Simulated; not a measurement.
**NbAs: magnetic states**

The task, for NbAs: relax the cell, then find which magnetic order is lowest.

Method: DFT PBEsol, scalar-relativistic, plane waves, PAW.

1 further run of the same task is left out (it didn't finish).

### Step 1. The starting structure

The structure is cubic, space group F-43m (No. 216). Conventional cell: a = 5.554 Å, b = 5.554 Å, c = 5.554 Å, α = 90.00°, β = 90.00°, γ = 90.00°. Around Nb (site symmetry -43m) lie 4 As at 2.40 Å. As (site symmetry -43m) has 4 Nb at 2.40 Å as nearest neighbours.

Structure file:

```
CELL_PARAMETERS angstrom
0.00000 2.77675 2.77675
2.77675 0.00000 2.77675
2.77675 2.77675 0.00000
ATOMIC_POSITIONS crystal
Nb 0.00000 0.00000 0.00000
As 0.25000 0.25000 0.25000
```


### Step 2. A first look at the start

Input file input.yaml:

```yaml
crystal:
  lattice:
    - [0.0, 2.7767504414, 2.7767504414]
    - [2.7767504414, 0.0, 2.7767504414]
    - [2.7767504414, 2.7767504414, 0.0]
  atoms:
    - { symbol: Nb, position: [0.0, 0.0, 0.0], spin: 1.0 }
    - { symbol: As, position: [0.25, 0.25, 0.25] }
basis:
  ecutwfc: 420
kpoints:
  mp_grid: { grid: [6, 6, 6] }
hamiltonian:
  xc: pbesol
scf:
  occupations: { method: gaussian, width: 0.1 }
  lower_state_search: "off"
output:
  forces: true
  stress: true
  eigenvalues: true
  populations: true
magnetization:
  spin_polarized: true
```

Command:

```bash
dft run input.yaml --threads 1 --pin off --max-ram 2560MiB --backend cpu --events-out ev --progress --plain --runs-dir out
```

What it wrote, cut to the lines that bear on the results:

```text
[...]
SCF converged after 17 iterations
Magnetization: 0.0000 μB (14.0000 up, 14.0000 down)
Absolute magnetization: 0.0000 μB (∫|ρ↑−ρ↓|, with the PAW one-centre terms)
Spin contamination: 0.0000 ħ² per cell (⟨S²⟩ above its minimum at these occupations)
Per-site moments (μB) at R_I (Å): [(8.035924962928679e-6, 0.9919537741665968), (-8.09821892124328e-7, 0.9919537741665968)]
Free energy (F): -9307.589275 eV
[...]
E sigma→0 (E₀):  -9307.584840 eV
Entropy (-TS):   -0.008869 eV (-4.434 meV/atom)
Fermi energy:    12.462482 eV
[...]
--- Forces (eV/Å), atoms counted from 1 ---
  atom   1  Nb     0.00000000    -0.00000000     0.00000000
  atom   2  As    -0.00000000    -0.00000000     0.00000000
[...]
--- Stress (GPa, compression-positive) ---
       12.717233      -0.000000      -0.000000
       -0.000000      12.717233      -0.000000
       -0.000000      -0.000000      12.717233
  P = ⅓ Tr σ = 12.7172 GPa (127.172 kbar)
--- Band table (eV; the first three rows and the last of 32) ---
  k-point 0 ↑: bands = ["-42.6557", "-22.9346", "-22.9346", "-22.9346", "-22.8746", "-22.8746", "-18.7682", "-18.7682", "-18.7682", "0.1769", "8.6278", "8.6278", "8.6278", "12.4707", "12.4707", "15.1344", "18.7197", "18.7197", "18.7197"]
[...]
--- Löwdin populations: 2 sites ---
  site symbol       q [e]    m [muB]
     0     Nb     12.8277     0.0000
     1     As     15.0798    -0.0000
  spilling = 0.003304 (of n_electrons = 28.000000)
```

Wall time 7.9 s (1 thread of Intel Xeon at 2.70GHz, shared host); peak memory 0.34 GiB.

Site by site:

```csv
atom,Löwdin electrons
Nb1,12.83
As2,15.08
```

From the probe: pressure 12.7 GPa, largest force 0.00 eV/Å, gap on this mesh none (metal). Stress or forces are large, so a loose relaxation on a coarse mesh comes first.

### Step 3. Rough relaxation on the coarse mesh

Input file input.yaml:

```yaml
crystal:
  lattice:
    - [0.0, 2.7767504414, 2.7767504414]
    - [2.7767504414, 0.0, 2.7767504414]
    - [2.7767504414, 2.7767504414, 0.0]
  atoms:
    - { symbol: Nb, position: [0.0, 0.0, 0.0] }
    - { symbol: As, position: [0.25, 0.25, 0.25] }
basis:
  ecutwfc: 420
kpoints:
  mp_grid: { grid: [6, 6, 6] }
hamiltonian:
  xc: pbesol
scf:
  occupations: { method: gaussian, width: 0.1 }
output:
  forces: true
  stress: true
  eigenvalues: true
relax:
  adjacent_minimum: "off"
  f_tol: 0.05
  max_steps: 80
  cell: { stress_tol: 0.5 }
```

Command:

```bash
dft run input.yaml --threads 1 --pin off --max-ram 2560MiB --backend cpu --events-out ev --progress --plain --runs-dir out
```

What it wrote:

```text
Warning: RAYON_NUM_THREADS=1 ignored (pool sized by the plan → 1); use --threads N
Engine: dft, x86_64-unknown-linux-gnu
Pseudopotentials: kind: paw
Pseudopotential: Nb, paw, valence charge 13, recommended cutoff 420 eV (normal), Nb.paw
Pseudopotential: As, paw, valence charge 15, recommended cutoff 420 eV (normal), As.paw
Functional definition: PBEsol
  exchange = pbesol_x
  correlation = pbesol_c
Crystal: 2 atoms, lattice volume = 42.819 Å³
Basis set: ecut = 420 eV, 869 PW (Γ), exchange–correlation on 54×54×54 points (8 copies of the dense FFT grid, shifted against one another)
Bands: 18, of which v1, the nominal top of the filled ones, is band 14 counted from 1 (13 counted from 0)
Symmetry: 24 space group operations
Space group: F-43m (ITA 216), of the structure as read, at distance tolerance 3.5e-5 Å
k-points: 16 of 216 (time reversal used)
Non-local potential: Nb, projectors of the file, l = 0: 3, l = 1: 2, l = 2: 2, l = 3: 1
Non-local potential: As, projectors of the file, l = 0: 2, l = 1: 2, l = 2: 3, l = 3: 1
PAW form: soft (Blöchl's): semilocal exchange-correlation on the pseudo side does not see the compensation charge
PAW frozen core: Nb, regenerated for the run's functional, and the local potential with it (the file was generated under x = pbe(κ = 0.804, μ = 0.2195149727645171), c = pbe(β = 0.06672455060314922))
PAW frozen core: As, regenerated for the run's functional, and the local potential with it (the file was generated under x = pbe(κ = 0.804, μ = 0.2195149727645171), c = pbe(β = 0.06672455060314922))
PAW one-centre angular grid: Nb, 590 points (default); XC on 64 Gauss nodes
PAW one-centre angular grid: As, 590 points (default); XC on 64 Gauss nodes
Initial density: superposition of atomic densities (neutral atoms: chi_scale 0, normalization atom), corrected by the library's trained network
Initial wavefunctions: pseudopotential atomic-orbital guess
Functional: x = pbesol(κ = 0.804, μ = 0.12345679012345678), c = pbesol(β = 0.046)
SCF iter   1: F=—  HF=-9307.594604 eV  |F-HF|=—  |Δ(HF+E_count)|=         —  Δρ=5.12e-3  dr2=1.87e-2  ethr=1.77e-3  ⟨swp⟩=5.6  Hψ=1454  notcnv=0
preconditioner: auto → Kerker (q_TF=auto, 2.542 Å⁻¹)  [metal: Δε(μ)=0.111 eV  Ē_g=6.933 eV  σ=0.100 eV  W_gap=0.48  n_scr=14 (ndim 8)  ℏωp=17.9 eV  f_vac=0.004  D(μ)=1.68/eV (n_scr^D=14)]
SCF iter   2: F=—  HF=-9307.590006 eV  |F-HF|=—  |Δ(HF+E_count)|=   4.60e-3  Δρ=2.17e-3  dr2=3.23e-3  ethr=6.69e-5  ⟨swp⟩=1.1  Hψ=418  notcnv=0
SCF iter   3: F=—  HF=-9307.589301 eV  |F-HF|=—  |Δ(HF+E_count)|=   7.05e-4  Δρ=6.85e-4  dr2=2.85e-4  ethr=1.15e-5  ⟨swp⟩=2.1  Hψ=363  notcnv=0
SCF iter   4: F=—  HF=-9307.589303 eV  |F-HF|=—  |Δ(HF+E_count)|=   1.55e-6  Δρ=2.67e-4  dr2=5.53e-5  ethr=1.02e-6  ⟨swp⟩=2.0  Hψ=442  notcnv=0
SCF iter   5: F=—  HF=-9307.589271 eV  |F-HF|=—  |Δ(HF+E_count)|=   3.15e-5  Δρ=1.49e-4  dr2=1.41e-5  ethr=1.98e-7  ⟨swp⟩=2.0  Hψ=480  notcnv=0
SCF iter   6: F=—  HF=-9307.589275 eV  |F-HF|=—  |Δ(HF+E_count)|=   3.30e-6  Δρ=2.96e-5  dr2=3.82e-7  ethr=5.05e-8  ⟨swp⟩=2.1  Hψ=339  notcnv=0
SCF iter   7: F=-9307.589275 eV  HF=-9307.589275 eV  |F-HF|=1.15e-8  |Δ(HF+E_count)|=   1.26e-7  Δρ=6.78e-6  dr2=2.01e-8  ethr=3.57e-10  ⟨swp⟩=4.8  Hψ=1095  notcnv=0
SCF 1 converged in 7 iterations: F = -9307.589275 eV  dr2 = 2.01e-8
relax step   1: F+E_penalty+E_count = -9307.58927472 eV  Δ(F+E_penalty+E_count) = +0.000e0 eV  max|allowed force component| = 2.683e-16 eV/Å  Δτ_max = 0.0000 Å  P = +12.717 GPa  Ω = 42.819 Å³  (7 SCF iters, dr2 threshold 1.00e-7 eV, accepted)
Crystal: 2 atoms, lattice volume = 48.434 Å³
Basis set: ecut = 420 eV, 941 PW (Γ), exchange–correlation on 54×54×54 points (8 copies of the dense FFT grid, shifted against one another)
Initial density: handed on by an earlier stage of this run
Initial wavefunctions: those handed on with the density
iter 1 solved again at ethr=2.61e-5 eV; its pass at ethr=3.10e-3 eV (dr2=7.31e-3 eV) is discarded
SCF iter   1: F=—  HF=-9307.748057 eV  |F-HF|=—  |Δ(HF+E_count)|=         —  Δρ=4.36e-3  dr2=7.20e-3  ethr=2.61e-5  ⟨swp⟩=2.0  Hψ=1868  notcnv=0
preconditioner: auto → LDOS  [metal: Δε(μ)=0.083 eV  Ē_g=6.262 eV  σ=0.100 eV  W_gap=0.41  n_scr=14 (ndim 8)  ℏωp=16.9 eV  f_vac=0.013  D(μ)=2.44/eV (n_scr^D=14)  β→1.0]
SCF iter   2: F=—  HF=-9307.747645 eV  |F-HF|=—  |Δ(HF+E_count)|=   4.12e-4  Δρ=1.13e-3  dr2=4.05e-4  ethr=2.57e-5  ⟨swp⟩=2.0  Hψ=496  notcnv=0
preconditioner: auto → Kerker (q_TF=auto, 2.490 Å⁻¹)  [metal: Δε(μ)=0.083 eV  Ē_g=6.269 eV  σ=0.100 eV  W_gap=0.41  n_scr=14 (ndim 8)  ℏωp=16.9 eV  f_vac=0.007  D(μ)=2.50/eV (n_scr^D=14)  β→0.5]
SCF iter   3: F=—  HF=-9307.747367 eV  |F-HF|=—  |Δ(HF+E_count)|=   2.78e-4  Δρ=4.97e-4  dr2=1.18e-4  ethr=1.45e-6  ⟨swp⟩=2.0  Hψ=496  notcnv=0
SCF iter   4: F=—  HF=-9307.747363 eV  |F-HF|=—  |Δ(HF+E_count)|=   3.84e-6  Δρ=2.32e-4  dr2=3.16e-5  ethr=4.20e-7  ⟨swp⟩=2.0  Hψ=456  notcnv=0
SCF iter   5: F=—  HF=-9307.747371 eV  |F-HF|=—  |Δ(HF+E_count)|=   7.44e-6  Δρ=6.75e-5  dr2=3.52e-6  ethr=1.13e-7  ⟨swp⟩=1.8  Hψ=319  notcnv=0
SCF iter   6: F=—  HF=-9307.747372 eV  |F-HF|=—  |Δ(HF+E_count)|=   1.01e-6  Δρ=2.08e-5  dr2=3.54e-7  ethr=1.26e-8  ⟨swp⟩=1.9  Hψ=335  notcnv=0
SCF iter   7: F=-9307.747372 eV  HF=-9307.747372 eV  |F-HF|=1.73e-9  |Δ(HF+E_count)|=   1.24e-7  Δρ=4.86e-6  dr2=1.57e-8  ethr=7.14e-10  ⟨swp⟩=5.0  Hψ=1134  notcnv=0
SCF 2 converged in 7 iterations: F = -9307.747372 eV  dr2 = 1.57e-8
relax step   2: F+E_penalty+E_count = -9307.74737165 eV  Δ(F+E_penalty+E_count) = -1.581e-1 eV  max|allowed force component| = 1.853e-16 eV/Å  Δτ_max = 0.0000 Å  P = -2.140 GPa  Ω = 48.434 Å³  energy of the carried Pulay correction = -6.483e-4 eV  (7 SCF iters, dr2 threshold 2.00e-7 eV, accepted)
Crystal: 2 atoms, lattice volume = 47.537 Å³
iter 1 solved again at ethr=5.20e-7 eV; its pass at ethr=3.10e-3 eV (dr2=1.46e-4 eV) is discarded
SCF iter   1: F=—  HF=-9307.754504 eV  |F-HF|=—  |Δ(HF+E_count)|=         —  Δρ=6.25e-4  dr2=1.40e-4  ethr=5.20e-7  ⟨swp⟩=2.5  Hψ=1883  notcnv=0
preconditioner: auto → Kerker (q_TF=auto, 2.498 Å⁻¹)  [metal: Δε(μ)=0.086 eV  Ē_g=6.360 eV  σ=0.100 eV  W_gap=0.42  n_scr=14 (ndim 8)  ℏωp=17.0 eV  f_vac=0.005  D(μ)=2.35/eV (n_scr^D=14)]
SCF iter   2: F=—  HF=-9307.754487 eV  |F-HF|=—  |Δ(HF+E_count)|=   1.62e-5  Δρ=3.85e-4  dr2=5.61e-5  ethr=5.01e-7  ⟨swp⟩=2.0  Hψ=471  notcnv=0
SCF iter   3: F=—  HF=-9307.754487 eV  |F-HF|=—  |Δ(HF+E_count)|=   7.16e-7  Δρ=9.61e-5  dr2=7.39e-6  ethr=2.00e-7  ⟨swp⟩=2.1  Hψ=476  notcnv=0
SCF iter   4: F=—  HF=-9307.754485 eV  |F-HF|=—  |Δ(HF+E_count)|=   2.13e-6  Δρ=4.43e-5  dr2=1.28e-6  ethr=2.64e-8  ⟨swp⟩=2.0  Hψ=480  notcnv=0
SCF iter   5: F=-9307.754485 eV  HF=-9307.754485 eV  |F-HF|=2.72e-8  |Δ(HF+E_count)|=   4.17e-7  Δρ=1.12e-5  dr2=9.50e-8  ethr=7.14e-10  ⟨swp⟩=3.4  Hψ=1154  notcnv=0
SCF 3 converged in 5 iterations: F = -9307.754485 eV  dr2 = 9.50e-8
relax step   3: F+E_penalty+E_count = -9307.75448496 eV  Δ(F+E_penalty+E_count) = -7.113e-3 eV  max|allowed force component| = 1.992e-16 eV/Å  Δτ_max = 0.0000 Å  P = -0.334 GPa  Ω = 47.537 Å³  energy of the carried Pulay correction = -5.501e-4 eV  (5 SCF iters, dr2 threshold 2.00e-7 eV, accepted)
Basis set: ecut = 420 eV, 941 PW (Γ), exchange–correlation on 60×60×60 points (8 copies of the dense FFT grid, shifted against one another)
Initial wavefunctions: pseudopotential atomic-orbital guess (no wavefunctions were taken with the density)
iter 1 solved again at ethr=5.02e-8 eV; its pass at ethr=3.10e-3 eV (dr2=1.40e-5 eV) is discarded
SCF iter   1: F=—  HF=-9307.755188 eV  |F-HF|=—  |Δ(HF+E_count)|=         —  Δρ=1.10e-4  dr2=6.60e-7  ethr=5.02e-8  ⟨swp⟩=3.0  Hψ=2128  notcnv=0
preconditioner: auto → Kerker (q_TF=auto, 2.498 Å⁻¹)  [metal: Δε(μ)=0.086 eV  Ē_g=6.358 eV  σ=0.100 eV  W_gap=0.42  n_scr=14 (ndim 8)  ℏωp=17.0 eV  f_vac=0.006  D(μ)=2.35/eV (n_scr^D=14)]
SCF iter   2: F=—  HF=-9307.755193 eV  |F-HF|=—  |Δ(HF+E_count)|=   5.22e-6  Δρ=6.13e-5  dr2=3.68e-7  ethr=2.36e-9  ⟨swp⟩=2.0  Hψ=458  notcnv=0
SCF iter   3: F=—  HF=-9307.755195 eV  |F-HF|=—  |Δ(HF+E_count)|=   1.58e-6  Δρ=2.18e-5  dr2=7.90e-8  ethr=1.31e-9  ⟨swp⟩=2.1  Hψ=321  notcnv=0
SCF iter   4: F=—  HF=-9307.755195 eV  |F-HF|=—  |Δ(HF+E_count)|=   1.46e-7  Δρ=3.79e-6  dr2=8.68e-9  ethr=2.82e-10  ⟨swp⟩=3.0  Hψ=510  notcnv=0
SCF iter   5: F=-9307.755195 eV  HF=-9307.755195 eV  |F-HF|=3.31e-10  |Δ(HF+E_count)|=   3.95e-9  Δρ=1.41e-6  dr2=1.73e-9  ethr=7.14e-12  ⟨swp⟩=2.4  Hψ=1038  notcnv=0
SCF 4 converged in 5 iterations: F = -9307.755195 eV  dr2 = 1.73e-9
relax step   4: F+E_penalty+E_count = -9307.75519501 eV  Δ(F+E_penalty+E_count) = -7.100e-4 eV  max|allowed force component| = 1.525e-16 eV/Å  Δτ_max = 0.0000 Å  P = -0.319 GPa  Ω = 47.537 Å³  stress off target by 3.19e-1 GPa  SCF on the basis re-selected at this cell (its energy is not comparable with the rows above)  (5 SCF iters)
basis re-selected at this cell: Δ(F+E_penalty+E_count) = -7.100e-4 eV, ΔP = +0.015 GPa vs the last step (what re-selecting the basis moved, of the pressure what is left beyond the Pulay correction that the steps carried, after the strain that the cell walked since its last selection, with what the two solves' SCF thresholds leave and, on support functions, any second-order correction that the steps lacked; it is no measure of the basis error at this ecutwfc). The dense FFT grid was sized anew with the basis: this SCF ran on 30×30×30 points, the steps before it on 27×27×27, so part of this shift can come from that change (see relax.cell in the input reference). This SCF's stress stands 3.19e-1 GPa from its target on what of the cell is left free (relax.cell.stress_tol is 5.00e-1 GPa) and its largest allowed force component is 1.53e-16 eV/Å (relax.f_tol is 5.00e-2 eV/Å): within both
SCF converged after 5 iterations
Free energy (F): -9307.755195 eV
Harris-Foulkes:  -9307.755195 eV  (|F-HF|=3.31e-10)
Internal energy: -9307.743458 eV  (E = F + TS)
E sigma→0 (E₀):  -9307.749327 eV
Entropy (-TS):   -0.011737 eV (-5.868 meV/atom)
Fermi energy:    10.893797 eV
--- Per-component energies (eV) ---
  E_band       = -390.563433
  E_kinetic    = 496.786347
  E_local      = -2914.352895  (includes V_loc(G=0)·N_el)
  E_nonlocal   = -544.964845
  E_hartree    = 1370.076503
  E_xc         = -251.622260
  E_vxc        = -289.744579  (∫ρ·V_xc dr)
  E_paw        = -4811.465577  (= ΣΔE_a)
  E_vpaw       = 121.560477  (= ΣTr[D̂ρ^β])
  E_aug_tail   = 0.000015  (compensation charges beyond the density's cutoff)
  E_ewald      = -2653.355884
  E_core_change = 1.155138  (= ΣΔE_core)
  E_smearing   = -0.011737  (= −TS)
  E_closure    = 0.000000  (closes the sum)
  Σ components = -9307.755195   (vs F -9307.755195, Δ=0.00e0)
--- Forces (eV/Å), atoms counted from 1 ---
  atom   1  Nb     0.00000000    -0.00000000    -0.00000000
  atom   2  As     0.00000000     0.00000000     0.00000000
  max |Σ_I F_I| component: 2.87e-16 eV/Å
--- Stress (GPa, compression-positive) ---
       -0.319449      -0.000000      -0.000000
       -0.000000      -0.319449      -0.000000
       -0.000000      -0.000000      -0.319449
  P = ⅓ Tr σ = -0.3194 GPa (-3.194 kbar)
--- Band table (eV; the first three rows and the last of 16) ---
  k-point 0: bands = ["-44.4113", "-24.4298", "-24.4298", "-24.4298", "-24.3900", "-24.3900", "-20.4989", "-20.4989", "-20.4989", "-0.9846", "7.3671", "7.3671", "7.3671", "10.9038", "10.9038", "13.1748", "16.5799", "16.5799"]
  k-point 1: bands = ["-44.4104", "-24.4285", "-24.4285", "-24.4246", "-24.3900", "-24.3900", "-20.5244", "-20.5032", "-20.5032", "-0.7679", "7.0263", "7.4999", "7.4999", "10.8175", "10.8175", "13.9104", "15.4402", "16.3277"]
  k-point 2: bands = ["-44.4085", "-24.4259", "-24.4259", "-24.4140", "-24.3901", "-24.3901", "-20.5753", "-20.5117", "-20.5117", "-0.3124", "6.6597", "7.7126", "7.7126", "10.9559", "10.9559", "12.6314", "15.1317", "15.1317"]
  k-point 15: bands = ["-44.4063", "-24.4202", "-24.4198", "-24.4068", "-24.3916", "-24.3895", "-20.5919", "-20.5463", "-20.5391", "0.2329", "6.5456", "7.9674", "8.8193", "9.6978", "10.9901", "11.7368", "12.5498", "13.6307"]
--- Relaxed structure (3 steps of the walk, 3 accepted, 1 SCFs on fresh bases) ---
  F+E_penalty+E_count = -9307.75519501 eV   max|allowed force component| = 1.525e-16 eV/Å   (the final SCF, on the basis selected at the relaxed cell)
  cell:  # Å, volume = 47.5367 Å³
    - [3.184607520559745e-33, 2.8751886200413046, 2.8751886200413046]
    - [2.8751886200413046, 2.770608542886977e-33, 2.8751886200413046]
    - [2.8751886200413046, 2.8751886200413046, 9.776745088118413e-33]
  atoms:
    - { symbol: Nb, position: [-3.52575576760596e-34, 6.646916611060418e-34, 6.76251516081799e-34] }
    - { symbol: As, position: [0.25, 0.25, 0.25] }
```

It took 12 s on 1 thread of Intel Xeon at 2.70GHz, shared host; peak memory 0.35 GiB.

Step by step:

| step | E - E(step 1) (eV/cell) | largest force component (eV/Å) | pressure (GPa) | volume (Å³) |
| --- | --- | --- | --- | --- |
| 1 | 0.0000 | 0.0000 | 12.72 | 42.82 |
| 2 | -0.1581 | 0.0000 | -2.14 | 48.43 |
| 3 | -0.1652 | 0.0000 | -0.33 | 47.54 |
| 4 | -0.1659 | 0.0000 | -0.32 | 47.54 |

Step 1 is the start. Step 4 repeats the geometry before it on a plane-wave basis chosen anew for that cell, so its energy need not be comparable with the rows above.

Lengths and angles in the start's conventional setting:

|  | before | after | change |
| --- | --- | --- | --- |
| a (Å) | 5.554 | 5.750 | +3.5 % |
| b (Å) | 5.554 | 5.750 | +3.5 % |
| c (Å) | 5.554 | 5.750 | +3.5 % |
| volume (Å³/atom) | 21.41 | 23.77 | +11.0 % |
| shortest distance (Å) | 2.405 | 2.490 | +3.5 % |
| space group (0.01 Å) | F-43m | F-43m | same |

Forces and stress were held to the start's 24 operations: a distortion of lower symmetry was not tested.

(Continued in part 2 of 3.)
